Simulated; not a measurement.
**MgCl2 (SMILES [Cl][Mg][Cl]): CCSD(T)/cc-pVTZ**

What is the electronic atomisation energy of MgCl2 at CCSD(T)/cc-pVTZ? 

Program for the calculation: unnamed code.

46 further runs of the same task are left out: 13 that didn't finish, 33 set aside as unsound or not needed.

### 1 The structure to begin with

MgCl2: 3 atoms, total charge 0, spin state singlet. As SMILES, `[Cl][Mg][Cl]`. The shape is that of a PBE0-D4/def2-TZVP optimisation.

Bond lengths: Cl1–Mg2 2.169 Å, Mg2–Cl3 2.169 Å. Angles: Cl1–Mg2–Cl3 179.9°.

### 2 The energy at CCSD(T)/cc-pVTZ

The input, input.yaml:

```yaml
basis:
  gaussian: {orbitals: cc-pVTZ}
crystal:
  periodic: [false, false, false]
  atoms:
    - {symbol: Cl, position_ang: [0.464200, 2.042800, 0.469200]}
    - {symbol: Mg, position_ang: [-0.005100, -0.021200, -0.004700]}
    - {symbol: Cl, position_ang: [-0.470100, -2.086400, -0.477600]}
correlation: {method: ccsd_t, frozen_orbitals: {Cl: 5, Mg: 1}}
accuracy: high
scf: {omitted_lower_state_checks: [cluster_reference, increment]}
```

Command:

```bash
$ dft run input.yaml --threads 1 --pin off --max-ram 3480MiB --events-out events.jsonl --progress --plain --runs-dir runs
```

The program printed:

```text
Warning: RAYON_NUM_THREADS=1 ignored (pool sized by the plan → 1); use --threads N
[... 12 lines left out ...]
11 core orbitals not correlated: weight in the atoms' cores, before any rotation towards them, 1.000 or more for the frozen orbitals, at most 0.000 for the correlated occupied ones
[... 22 lines left out ...]
Total energy: -30457.79998123 eV, -1119.3035042718 hartree
Checks for a lower state left out: cluster_reference, increment
```

It took 12 s on 1 thread of Arm Neoverse V2, shared host; peak memory 0.47 GiB.

### 3 The Cl atom, same level

The input, job.yaml:

```yaml
basis:
  gaussian: {orbitals: cc-pVTZ}
crystal:
  periodic: [false, false, false]
  atoms:
    - {symbol: Cl, position_ang: [0.000000, 0.000000, 0.000000]}
magnetization: {spin_polarized: true, initial_magnetization: 1}
correlation: {method: ccsd_t, frozen_orbitals: {Cl: 5}}
accuracy: high
scf: {omitted_lower_state_checks: [cluster_reference, increment]}
```

Run the same way, it converges to -459.67181 Eh (log not shown).

### 4 The Mg atom

The input, molecule.yaml:

```yaml
crystal:
  periodic: [false, false, false]
  atoms:
    - {symbol: Mg, position_ang: [0.000000, 0.000000, 0.000000]}
basis:
  gaussian: {orbitals: cc-pVTZ}
correlation: {method: ccsd_t, frozen_orbitals: {Mg: 1}}
accuracy: high
scf: {omitted_lower_state_checks: [cluster_reference, increment]}
```

Run the same way, it converges to -199.66618 Eh (log not shown).

### 5 Results

At CCSD(T)/cc-pVTZ, 11 core orbitals frozen:

```
                                              quantity           value
                                molecule: total energy  -1119.30350 Eh
molecule: correlation energy (11 core orbitals frozen)      -478.4 mEh
                              molecule: (T) correction      -17.74 mEh
                               molecule: T1 diagnostic           0.006
                                 Cl atom: total energy   -459.67181 Eh
  Cl atom: correlation energy (5 core orbitals frozen)      -186.4 mEh
                               Cl atom: (T) correction       -5.53 mEh
            Cl atom: ⟨S²⟩ of the reference determinant           0.759
                                Cl atom: T1 diagnostic           0.007
                                 Mg atom: total energy   -199.66618 Eh
   Mg atom: correlation energy (1 core orbital frozen)       -52.8 mEh
                               Mg atom: (T) correction       -0.88 mEh
                                Mg atom: T1 diagnostic           0.009
                         electronic atomisation energy        7.992 eV
```

Taking the molecule apart into free atoms costs 7.99 eV (771 kJ/mol), before zero-point energy and without spin-orbit coupling. The triples (molecule) make up 3.7 % of the correlation energy. The triples (Cl atom) make up 3.0 % of the correlation energy. The triples (Mg atom) make up 1.7 % of the correlation energy.
